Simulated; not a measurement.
# LiMn: one candidate structure

Aim: relax LiMn from this start, CuPt (L1_1) type (R-3m, No. 166), and see where it ends.

Method: DFT PBE, scalar-relativistic, plane waves, PAW.

**1. Starting point**

Symmetry: R-3m, No. 166, trigonal system. The conventional cell has a = 2.605 Å, b = 2.605 Å, c = 12.447 Å, α = 90.00°, β = 90.00°, γ = 120.00°. Li (site symmetry -3m) has 6 Mn at 2.56 Å and 6 Li at 2.61 Å as nearest neighbours. Mn (site symmetry -3m) is surrounded by 6 Li at 2.56 Å and 6 Mn at 2.61 Å.

Coordinates:

```cif
data_structure
_symmetry_space_group_name_H-M 'R-3m:H'
_symmetry_Int_Tables_number 166
_cell_length_a 2.6052
_cell_length_b 2.6052
_cell_length_c 12.4472
_cell_angle_alpha 90.000
_cell_angle_beta 90.000
_cell_angle_gamma 120.000
_cell_volume 73.16
loop_
_atom_site_label
_atom_site_type_symbol
_atom_site_symmetry_multiplicity
_atom_site_Wyckoff_symbol
_atom_site_fract_x
_atom_site_fract_y
_atom_site_fract_z
_atom_site_occupancy
Li1 Li 3 a 0.00000 0.00000 0.00000 1
Mn1 Mn 3 b 0.66667 0.33333 0.83333 1
```

This is candidate A: CuPt (L1_1) type (R-3m, No. 166).

**2. A first look at the start (candidate A)**

Contents of input.yaml:

```yaml
crystal:
  lattice:
    - [1.3026151343, 0.7520651984, 4.1490704278]
    - [-1.3026151343, 0.7520651984, 4.1490704278]
    - [0.0, -1.5041303969, 4.1490704278]
  atoms:
    - { symbol: Li, position: [0.0, 0.0, 0.0] }
    - { symbol: Mn, position: [0.5, 0.5, 0.5], spin: 4.0 }
basis:
  ecutwfc: 420
kpoints:
  mp_grid: { grid: [12, 12, 12] }
hamiltonian:
  xc: pbe
scf:
  occupations: { method: gaussian, width: 0.1 }
  lower_state_search: "off"
output:
  forces: true
  stress: true
  eigenvalues: true
  populations: true
magnetization:
  spin_polarized: true
```

The run is started by

```bash
$ dft run input.yaml --threads 1 --pin off --max-ram 2560MiB --backend cpu --events-out ev --progress --plain --runs-dir out
```

The log of the run, cut to the lines that bear on the results:

```text
Warning: RAYON_NUM_THREADS=1 ignored (pool sized by the plan → 1); use --threads N
[...]
Pseudopotentials: kind: paw
Pseudopotential: Li, paw, valence charge 3, recommended cutoff 420 eV (normal), Li.paw
Pseudopotential: Mn, paw, valence charge 15, recommended cutoff 420 eV (normal), Mn.paw
Functional definition: PBE
[...]
Crystal: 2 atoms, lattice volume = 24.388 Å³
Basis set: ecut = 420 eV, 499 PW (Γ), FFT grids on a1−a3, a2−a3, a3, exchange–correlation on 36×36×60 points (8 copies of the dense FFT grid, shifted against one another)
Bands: 15, of which v1, the nominal top of the filled ones, is band 9 counted from 1 (8 counted from 0)
Symmetry: 12 space group operations
[...]
Fermi energy:    10.140028 eV
[...]
--- Forces (eV/Å), atoms counted from 1 ---
  atom   1  Li     0.00000000     0.00000000     0.00000000
  atom   2  Mn     0.00000000     0.00000000    -0.00000000
[...]
--- Stress (GPa, compression-positive) ---
        2.837227       0.000000       0.000000
        0.000000       2.837227      -0.000000
        0.000000      -0.000000      14.594760
  P = ⅓ Tr σ = 6.7564 GPa (67.564 kbar)
--- Band table (eV; the first three rows and the last of 378) ---
  k-point 0 ↑: bands = ["-69.9742", "-38.8774", "-38.4443", "-38.4443", "-34.9650", "3.7563", "7.0784", "8.6662", "8.6662", "9.7369", "9.7369", "10.2359", "16.9314", "28.6352", "28.6352"]
[...]
--- Löwdin populations: 2 sites ---
  site symbol       q [e]    m [muB]
     0     Li      2.6947    -0.1059
     1     Mn     14.9862     2.8884
  spilling = 0.017731 (of n_electrons = 18.000000)
```

Wall time 6.5 s (1 thread of Intel Xeon 6975P-C (Granite Rapids), shared host); peak memory 0.42 GiB.

Site by site:

```
atom  moment in the atom's sphere (μB)  Löwdin electrons
 Li1                             -0.05              2.69
 Mn2                              2.69             14.99
```

The Löwdin counts miss 0.32 of the 18 electrons, which the atomic orbitals do not span, so they are no charges.

From the probe: pressure 6.8 GPa, largest force 0.00 eV/Å, gap on this mesh none (metal). Stress or forces are large, so a loose relaxation on a coarse mesh comes first.

**3. A loose first relaxation (candidate A)**

Edit input.yaml of step 2 so:

```diff
@@ -7,3 +7,3 @@
     - { symbol: Li, position: [0.0, 0.0, 0.0] }
-    - { symbol: Mn, position: [0.5, 0.5, 0.5], spin: 4.0 }
+    - { symbol: Mn, position: [0.5, 0.5, 0.5], spin: 2.96 }
 basis:
@@ -11,3 +11,3 @@
 kpoints:
-  mp_grid: { grid: [12, 12, 12] }
+  mp_grid: { grid: [6, 6, 6] }
 hamiltonian:
@@ -24 +24,6 @@
   spin_polarized: true
+relax:
+  adjacent_minimum: "off"
+  f_tol: 0.04
+  max_steps: 70
+  cell: { stress_tol: 0.4 }
```

The run is started by

```bash
$ dft run input.yaml --threads 1 --pin off --max-ram 2560MiB --backend cpu --events-out ev --progress --plain --runs-dir out
```

The log of the run:

```text
Warning: RAYON_NUM_THREADS=1 ignored (pool sized by the plan → 1); use --threads N
basis.fft_grid_basis auto: the FFT boxes are laid along the combinations [[1, 0, -1], [0, 1, -1], [0, 0, 1]] of the cell's own vectors, 2.605, 2.605 and 4.413 Å long. The dense box has 18×18×30 points. Along the cell's own vectors, as sized, it would have 30×30×30, 2.78 times as many. Of the 12 symmetry operations that the crystal satisfies within crystal.symmetry.tolerance (time reversal apart; of a slab, those that keep its plane) the dense box along the cell's own vectors carries 12, and the one as laid loses 8 of those. basis.fft_grid_basis: typed keeps the cell's own vectors: state it where this run's energies or levels are differenced outside the engine with another run's, or held beside a run that keeps those vectors.
Engine: dft, x86_64-unknown-linux-gnu
[... 4 set-up lines as earlier in the session ...]
  parameter kappa = 0.804
  parameter beta = 0.06672455060314922
  exchange = pbe_x(kappa = kappa, mu = beta*pi^2/3)
  correlation = pbe_c(beta = beta)
Crystal: 2 atoms, lattice volume = 24.388 Å³
Basis set: ecut = 420 eV, 499 PW (Γ), FFT grids on a1−a3, a2−a3, a3, exchange–correlation on 36×36×60 points (8 copies of the dense FFT grid, shifted against one another)
Bands: 15, of which v1, the nominal top of the filled ones, is band 9 counted from 1 (8 counted from 0)
[... 1 set-up line as earlier in the session ...]
Space group: R-3m (ITA 166), of the structure as read, at distance tolerance 2.9e-5 Å
Magnetic group: BNS 166.97 (UNI 1327), of the structure as read, at distance tolerance 2.9e-5 Å
k-points: 32 of 216
Non-local potential: Li, projectors of the file, l = 0: 3, l = 1: 2, l = 2: 1
Non-local potential: Mn, projectors of the file, l = 0: 3, l = 1: 2, l = 2: 3, l = 3: 1
PAW form: soft (Blöchl's): semilocal exchange-correlation on the pseudo side does not see the compensation charge
PAW one-centre angular grid: Li, 110 points (default); XC on 64 Gauss nodes
PAW one-centre angular grid: Mn, 590 points (default); XC on 64 Gauss nodes
Initial density: superposition of atomic densities (chi_scale 0.1, normalization cell)
Starting moments: Σ|m| = 2.96 μB on 1 of 2 sites
Initial wavefunctions: pseudopotential atomic-orbital guess
Functional: x = pbe(κ = 0.804, μ = 0.2195149727645171), c = pbe(β = 0.06672455060314922)
iter 1 solved again at ethr=7.72e-4 eV; its pass at ethr=3.10e-3 eV (dr2=1.39e-1 eV) is discarded
SCF iter   1: F=—  HF=-4102.635496 eV  |F-HF|=—  |Δ(HF+E_count)|=         —  Δρ=1.92e-2 (↑1.92e-2 ↓1.81e-2)  dr2=1.39e-1  dr2_m=4.86e-2  M=2.806 μB ∫|m|=2.901 μB  β_m=0.30  ethr=7.72e-4  ⟨swp⟩=1.0  Hψ=5570  notcnv=0
Mixer restart at iter 1: flushing history
preconditioner: auto → none  [metal: Δε(μ)=0.032 eV  Ē_g=8.340 eV  σ=0.100 eV  W_gap=0.18  n_scr=2 (ndim 8)  ℏωp=21.3 eV  f_vac=0.000  D(μ)=3.18/eV (n_scr^D=42)  sad-step TF]
spin-set hold released at iteration 1 (the charge has settled, or the pull on large starting moments outlasts its swing): the magnetisation degrees of freedom join the quasi-Newton model from the next iteration; the mixer history was flushed
SCF iter   2: F=—  HF=-4102.606214 eV  |F-HF|=—  |Δ(HF+E_count)|=   2.93e-2  Δρ=1.33e-2 (↑1.31e-2 ↓1.33e-2)  dr2=1.10e-1  dr2_m=2.80e-2  M=2.856 μB ∫|m|=2.963 μB  β_m=0.50  ethr=7.72e-4  ⟨swp⟩=2.0  Hψ=1304  notcnv=0
SCF iter   3: F=—  HF=-4102.610767 eV  |F-HF|=—  |Δ(HF+E_count)|=   4.55e-3  Δρ=3.15e-2 (↑3.15e-2 ↓8.69e-3)  dr2=2.53e-1  dr2_m=6.07e-2  M=2.590 μB ∫|m|=2.777 μB  β_m=0.15  ethr=6.13e-4  ⟨swp⟩=2.2  Hψ=1555  notcnv=0  recentre
SCF iter   4: F=—  HF=-4102.591554 eV  |F-HF|=—  |Δ(HF+E_count)|=   1.92e-2  Δρ=9.82e-3 (↑9.82e-3 ↓9.29e-3)  dr2=3.21e-2  dr2_m=1.47e-2  M=2.775 μB ∫|m|=2.910 μB  β_m=0.28  ethr=6.13e-4  ⟨swp⟩=2.0  Hψ=1542  notcnv=0  defer=43
SCF iter   5: F=—  HF=-4102.596385 eV  |F-HF|=—  |Δ(HF+E_count)|=   4.83e-3  Δρ=7.08e-3 (↑7.08e-3 ↓2.55e-3)  dr2=8.13e-3  dr2_m=4.66e-3  M=2.653 μB ∫|m|=2.860 μB  β_m=0.65  ethr=1.79e-4  ⟨swp⟩=2.1  Hψ=1611  notcnv=0  defer=60
SCF iter   6: F=—  HF=-4102.597422 eV  |F-HF|=—  |Δ(HF+E_count)|=   1.04e-3  Δρ=6.94e-3 (↑6.94e-3 ↓2.49e-3)  dr2=5.62e-3  dr2_m=4.67e-3  M=2.604 μB ∫|m|=2.830 μB  β_m=0.83  ethr=4.52e-5  ⟨swp⟩=1.0  Hψ=981  notcnv=0  defer=60
SCF iter   7: F=—  HF=-4102.601918 eV  |F-HF|=—  |Δ(HF+E_count)|=   4.50e-3  Δρ=1.33e-2 (↑1.33e-2 ↓2.40e-3)  dr2=3.59e-2  dr2_m=1.23e-2  M=2.472 μB ∫|m|=2.728 μB  β_m=0.16  ethr=3.12e-5  ⟨swp⟩=1.0  Hψ=900  notcnv=0  defer=60  recentre
SCF iter   8: F=—  HF=-4102.598861 eV  |F-HF|=—  |Δ(HF+E_count)|=   3.06e-3  Δρ=3.93e-3 (↑3.93e-3 ↓2.38e-3)  dr2=1.45e-3  dr2_m=2.12e-3  M=2.521 μB ∫|m|=2.755 μB  β_m=0.22  ethr=3.12e-5  ⟨swp⟩=2.2  Hψ=1403  notcnv=0  defer=61
SCF iter   9: F=—  HF=-4102.600739 eV  |F-HF|=—  |Δ(HF+E_count)|=   1.88e-3  Δρ=4.01e-3 (↑4.01e-3 ↓1.91e-3)  dr2=2.77e-3  dr2_m=1.76e-3  M=2.389 μB ∫|m|=2.654 μB  β_m=0.42  ethr=8.08e-6  ⟨swp⟩=2.0  Hψ=1451  notcnv=0  defer=61
SCF iter  10: F=—  HF=-4102.599645 eV  |F-HF|=—  |Δ(HF+E_count)|=   1.09e-3  Δρ=4.17e-3 (↑4.17e-3 ↓2.75e-3)  dr2=7.74e-4  dr2_m=2.16e-3  M=2.275 μB ∫|m|=2.544 μB  β_m=0.66  ethr=8.08e-6  ⟨swp⟩=2.0  Hψ=1528  notcnv=0  defer=61
SCF iter  11: F=—  HF=-4102.600820 eV  |F-HF|=—  |Δ(HF+E_count)|=   1.18e-3  Δρ=4.15e-3 (↑4.15e-3 ↓1.62e-3)  dr2=1.85e-3  dr2_m=1.72e-3  M=2.374 μB ∫|m|=2.635 μB  β_m=0.60  ethr=4.30e-6  ⟨swp⟩=2.0  Hψ=1671  notcnv=0  defer=62
SCF iter  12: F=—  HF=-4102.600927 eV  |F-HF|=—  |Δ(HF+E_count)|=   1.07e-4  Δρ=3.26e-3 (↑3.26e-3 ↓1.43e-3)  dr2=9.08e-4  dr2_m=1.15e-3  M=2.367 μB ∫|m|=2.622 μB  β_m=0.69  ethr=4.30e-6  ⟨swp⟩=1.2  Hψ=972  notcnv=0  defer=62
SCF iter  13: F=—  HF=-4102.601491 eV  |F-HF|=—  |Δ(HF+E_count)|=   5.64e-4  Δρ=5.35e-4 (↑5.35e-4 ↓4.72e-4)  dr2=8.07e-6  dr2_m=5.59e-5  M=2.313 μB ∫|m|=2.565 μB  β_m=0.73  ethr=4.30e-6  ⟨swp⟩=2.1  Hψ=1344  notcnv=0  defer=62
SCF iter  14: F=—  HF=-4102.601365 eV  |F-HF|=—  |Δ(HF+E_count)|=   1.26e-4  Δρ=2.75e-3 (↑2.75e-3 ↓1.12e-3)  dr2=8.23e-4  dr2_m=7.13e-4  M=2.284 μB ∫|m|=2.526 μB  β_m=0.73  ethr=4.48e-8  ⟨swp⟩=2.4  Hψ=1690  notcnv=0  defer=62
SCF iter  15: F=—  HF=-4102.601537 eV  |F-HF|=—  |Δ(HF+E_count)|=   1.72e-4  Δρ=2.97e-4 (↑2.97e-4 ↓1.55e-4)  dr2=4.92e-5  dr2_m=2.02e-6  M=2.302 μB ∫|m|=2.550 μB  β_m=0.56  ethr=4.48e-8  ⟨swp⟩=2.4  Hψ=1640  notcnv=0  defer=64
SCF iter  16: F=—  HF=-4102.601528 eV  |F-HF|=—  |Δ(HF+E_count)|=   9.62e-6  Δρ=5.18e-4 (↑5.18e-4 ↓1.72e-4)  dr2=3.96e-5  dr2_m=2.16e-5  M=2.307 μB ∫|m|=2.555 μB  β_m=0.78  ethr=4.48e-8  ⟨swp⟩=2.1  Hψ=1295  notcnv=0  defer=64
SCF iter  17: F=—  HF=-4102.601531 eV  |F-HF|=—  |Δ(HF+E_count)|=   3.66e-6  Δρ=1.91e-5 (↑3.28e-6 ↓1.91e-5)  dr2=7.60e-8  dr2_m=2.27e-8  M=2.302 μB ∫|m|=2.549 μB  β_m=0.75  ethr=4.48e-8  ⟨swp⟩=2.0  Hψ=1303  notcnv=0  defer=64
iter 18 did not close the SCF: its close was put off until two iterations running show no level that it waits for move by more than its bar (scf_convergence_deferred on its scf_iter line)
SCF iter  18: F=-4102.601531 eV  HF=-4102.601531 eV  |F-HF|=2.73e-10  |Δ(HF+E_count)|=   1.21e-8  Δρ=2.02e-6 (↑1.23e-6 ↓2.02e-6)  dr2=6.73e-10  dr2_m=2.73e-10  M=2.302 μB ∫|m|=2.549 μB  β_m=0.88  ethr=4.22e-10  ⟨swp⟩=4.5  Hψ=3703  notcnv=0
iter 19 did not close the SCF: its close was put off until two iterations running show no level that it waits for move by more than its bar (scf_convergence_deferred on its scf_iter line)
SCF iter  19: F=-4102.601531 eV  HF=-4102.601531 eV  |F-HF|=3.60e-10  |Δ(HF+E_count)|=  3.69e-10  Δρ=1.66e-6 (↑1.66e-6 ↓3.67e-7)  dr2=4.40e-10  dr2_m=1.89e-10  M=2.302 μB ∫|m|=2.549 μB  β_m=0.73  ethr=3.74e-12  ⟨swp⟩=1.2  Hψ=2669  notcnv=0
SCF iter  20: F=-4102.601531 eV  HF=-4102.601531 eV  |F-HF|=3.91e-11  |Δ(HF+E_count)|=  1.82e-12  Δρ=5.82e-7 (↑5.82e-7 ↓1.99e-7)  dr2=5.65e-11  dr2_m=2.63e-11  M=2.302 μB ∫|m|=2.549 μB  ethr=2.45e-12  ⟨swp⟩=1.3  Hψ=2489  notcnv=0
SCF 1 converged in 20 iterations: F = -4102.601531 eV  dr2 = 5.65e-11
relax step   1: F+E_penalty+E_count = -4102.60153137 eV  Δ(F+E_penalty+E_count) = +0.000e0 eV  max|allowed force component| = 1.615e-28 eV/Å  Δτ_max = 0.0000 Å  P = +3.454 GPa  Ω = 24.388 Å³  (20 SCF iters, dr2 threshold 1.00e-7 eV, accepted)
[... from here on, the SCF cycles and remarks between the steps are left out ...]
relax step   2: F+E_penalty+E_count = -4102.69463505 eV  Δ(F+E_penalty+E_count) = -9.310e-2 eV  max|allowed force component| = 1.977e-28 eV/Å  Δτ_max = 0.0000 Å  P = +1.260 GPa  Ω = 25.096 Å³  energy of the carried Pulay correction = -9.321e-5 eV  (7 SCF iters, dr2 threshold 2.00e-7 eV, accepted)
relax step   3: F+E_penalty+E_count = -4102.74884424 eV  Δ(F+E_penalty+E_count) = -5.421e-2 eV  max|allowed force component| = 2.693e-28 eV/Å  Δτ_max = 0.0000 Å  P = -0.399 GPa  Ω = 25.105 Å³  energy of the carried Pulay correction = -5.488e-5 eV  (13 SCF iters, dr2 threshold 2.00e-7 eV, accepted)
relax step   4: F+E_penalty+E_count = -4102.76011064 eV  Δ(F+E_penalty+E_count) = -1.127e-2 eV  max|allowed force component| = 6.521e-29 eV/Å  Δτ_max = 0.0000 Å  P = -0.837 GPa  Ω = 24.467 Å³  energy of the carried Pulay correction = +8.387e-5 eV  (13 SCF iters, dr2 threshold 2.00e-7 eV, accepted)
relax step   5: F+E_penalty+E_count = -4102.75950343 eV  Δ(F+E_penalty+E_count) = +6.072e-4 eV  max|allowed force component| = 3.787e-29 eV/Å  Δτ_max = 0.0000 Å  P = +1.521 GPa  Ω = 23.764 Å³  energy of the carried Pulay correction = +2.072e-4 eV  (9 SCF iters, dr2 threshold 2.00e-7 eV, rejected (line search))
relax step   6: F+E_penalty+E_count = -4102.76128519 eV  Δ(F+E_penalty+E_count) = -1.175e-3 eV  max|allowed force component| = 4.207e-30 eV/Å  Δτ_max = 0.0000 Å  P = -0.430 GPa  Ω = 24.315 Å³  energy of the carried Pulay correction = +1.072e-4 eV  (11 SCF iters, accepted)
relax step   7: F+E_penalty+E_count = -4102.76152611 eV  Δ(F+E_penalty+E_count) = -2.409e-4 eV  max|allowed force component| = 8.415e-30 eV/Å  Δτ_max = 0.0000 Å  P = +0.040 GPa  Ω = 24.161 Å³  energy of the carried Pulay correction = +1.338e-4 eV  (8 SCF iters, dr2 threshold 2.00e-7 eV, accepted)
relax step   8: F+E_penalty+E_count = -4102.76289062 eV  Δ(F+E_penalty+E_count) = -1.365e-3 eV  max|allowed force component| = 5.049e-29 eV/Å  Δτ_max = 0.0000 Å  P = +0.176 GPa  Ω = 24.161 Å³  stress off target by 3.45e-1 GPa  SCF on the basis re-selected at this cell (its energy is not comparable with the rows above)  (8 SCF iters)
basis re-selected at this cell: Δ(F+E_penalty+E_count) = -1.365e-3 eV, ΔP = +0.136 GPa vs the last step (what re-selecting the basis moved, of the pressure what is left beyond the Pulay correction that the steps carried, after the strain that the cell walked since its last selection, with what the two solves' SCF thresholds leave and, on support functions, any second-order correction that the steps lacked; it is no measure of the basis error at this ecutwfc). The dense FFT grid was sized anew with the basis: this SCF ran on 18×18×36 points, the steps before it on 18×18×30, so part of this shift can come from that change (see relax.cell in the input reference). This SCF's stress stands 3.45e-1 GPa from its target on what of the cell is left free (relax.cell.stress_tol is 4.00e-1 GPa) and its largest allowed force component is 5.05e-29 eV/Å (relax.f_tol is 4.00e-2 eV/Å): within both
SCF converged after 8 iterations
Magnetization: 1.4824 μB (9.7412 up, 8.2588 down)
Absolute magnetization: 1.6690 μB (∫|ρ↑−ρ↓|, with the PAW one-centre terms)
Spin contamination: 0.0355 ħ² per cell (⟨S²⟩ above its minimum at these occupations)
Per-site moments (μB) at R_I (Å): [(-0.04789350221411302, 1.014210700494284), (1.4738064678562492, 1.014210700494284)]
Free energy (F): -4102.762891 eV
Harris-Foulkes:  -4102.762891 eV  (|F-HF|=1.54e-10)
Internal energy: -4102.751214 eV  (E = F + TS)
E sigma→0 (E₀):  -4102.757052 eV
Entropy (-TS):   -0.011677 eV (-5.838 meV/atom)
Fermi energy:    10.145968 eV
--- Per-component energies (eV) ---
  E_band       = -365.503682
  E_kinetic    = 328.637803
  E_local      = -2690.453382  (includes V_loc(G=0)·N_el)
  E_nonlocal   = 207.146975
  E_hartree    = 1129.298190
  E_xc         = -125.079471
  E_vxc        = -160.253097  (∫ρ·V_xc dr)
  E_paw        = -1319.612485  (= ΣΔE_a)
  E_vpaw       = -309.177089  (= ΣTr[D̂ρ^β])
  E_aug_tail   = -0.000007  (compensation charges beyond the density's cutoff)
  E_ewald      = -1632.688837
  E_smearing   = -0.011677  (= −TS)
  E_closure    = -0.000000  (closes the sum)
  Σ components = -4102.762891   (vs F -4102.762891, Δ=0.00e0)
--- Forces (eV/Å), atoms counted from 1 ---
  atom   1  Li     0.00000000     0.00000000     0.00000000
  atom   2  Mn     0.00000000     0.00000000    -0.00000000
  max |Σ_I F_I| component: 1.01e-28 eV/Å
--- Stress (GPa, compression-positive) ---
        0.091594       0.000000       0.000000
       -0.000000       0.091594      -0.000000
       -0.000000      -0.000000       0.344592
  P = ⅓ Tr σ = 0.1759 GPa (1.759 kbar)
--- Band table (eV; the first three rows and the last of 64) ---
  k-point 0 ↑: bands = ["-69.5487", "-38.3953", "-37.8713", "-37.8713", "-35.2824", "3.8387", "7.1143", "9.0586", "9.0586", "9.1476", "10.5924", "10.5924", "15.3481", "28.5108", "31.4290"]
  k-point 1 ↑: bands = ["-69.5213", "-38.3732", "-38.0259", "-37.9072", "-35.2521", "4.7933", "7.5129", "8.4246", "8.6809", "9.6398", "10.4589", "11.8184", "15.5263", "26.6506", "28.7567"]
  k-point 2 ↑: bands = ["-69.4661", "-38.3296", "-38.3287", "-37.9783", "-35.1914", "6.4319", "7.5086", "8.1507", "9.4943", "10.1967", "10.9489", "13.9909", "16.0497", "21.4175", "23.2090"]
  k-point 31 ↓: bands = ["-67.9212", "-36.5477", "-36.3945", "-36.3945", "-35.3249", "4.5069", "7.2518", "8.9967", "10.3133", "10.3133", "12.1522", "12.1522", "20.1281", "21.2929", "31.5748"]
--- Relaxed structure (7 steps of the walk, 6 accepted, 1 SCFs on fresh bases) ---
  F+E_penalty+E_count = -4102.76289062 eV   max|allowed force component| = 5.049e-29 eV/Å   (the final SCF, on the basis selected at the relaxed cell)
  cell:  # Å, volume = 24.1614 Å³
    - [1.229346303629435, 0.7097634193091873, 4.61512045885494]
    - [-1.229346303629435, 0.7097634193091873, 4.61512045885494]
    - [-5.0705382547084955e-33, -1.4195268386739908, 4.615120458846386]
  atoms:
    - { symbol: Li, position: [2.2209602939219255e-33, -2.979237790632247e-33, -3.7897202601004283e-34] }
    - { symbol: Mn, position: [0.5, 0.5, 0.5] }
--- Löwdin populations: 2 sites ---
  site symbol       q [e]    m [muB]
     0     Li      2.6612    -0.0839
     1     Mn     15.0417     1.5955
  spilling = 0.016502 (of n_electrons = 18.000000)
```

Wall time 9.9 s (1 thread of Intel Xeon 6975P-C (Granite Rapids), shared host); peak memory 0.33 GiB.

Step by step:

| step | E - E(step 1) (eV/cell) | largest force component (eV/Å) | pressure (GPa) | volume (Å³) |
| --- | --- | --- | --- | --- |
| 1 | 0.0000 | 0.0000 | 3.45 | 24.39 |
| 2 | -0.0931 | 0.0000 | 1.26 | 25.10 |
| 3 | -0.1473 | 0.0000 | -0.40 | 25.11 |
| 4 | -0.1586 | 0.0000 | -0.84 | 24.47 |
| 5 | -0.1580 | 0.0000 | 1.52 | 23.76 |
| 6 | -0.1598 | 0.0000 | -0.43 | 24.31 |
| 7 | -0.1600 | 0.0000 | 0.04 | 24.16 |
| 8 | -0.1614 | 0.0000 | 0.18 | 24.16 |

Step 1 is the start. Step 8 repeats the geometry before it on a plane-wave basis chosen anew for that cell, so its energy need not be comparable with the rows above. Step 5 was tried and not accepted.

Lengths and angles in the start's conventional setting:

|  | before | after | change |
| --- | --- | --- | --- |
| a (Å) | 2.605 | 2.459 | -5.6 % |
| b (Å) | 2.605 | 2.459 | -5.6 % |
| c (Å) | 12.447 | 13.845 | +11.2 % |
| volume (Å³/atom) | 12.19 | 12.08 | -0.9 % |
| shortest distance (Å) | 2.562 | 2.459 | -4.0 % |
| space group (0.01 Å) | R-3m | R-3m | same |

The run keeps the 12 symmetry operations of the start, so it could not have lowered the symmetry.

By site:

```
atom  moment in the atom's sphere (μB)  Löwdin electrons
 Li1                             -0.05              2.66
 Mn2                              1.47             15.04
```

The Löwdin counts miss 0.30 of the 18 electrons, which the atomic orbitals do not span, so they are no charges.

(Part 1 of 4 ends here.)
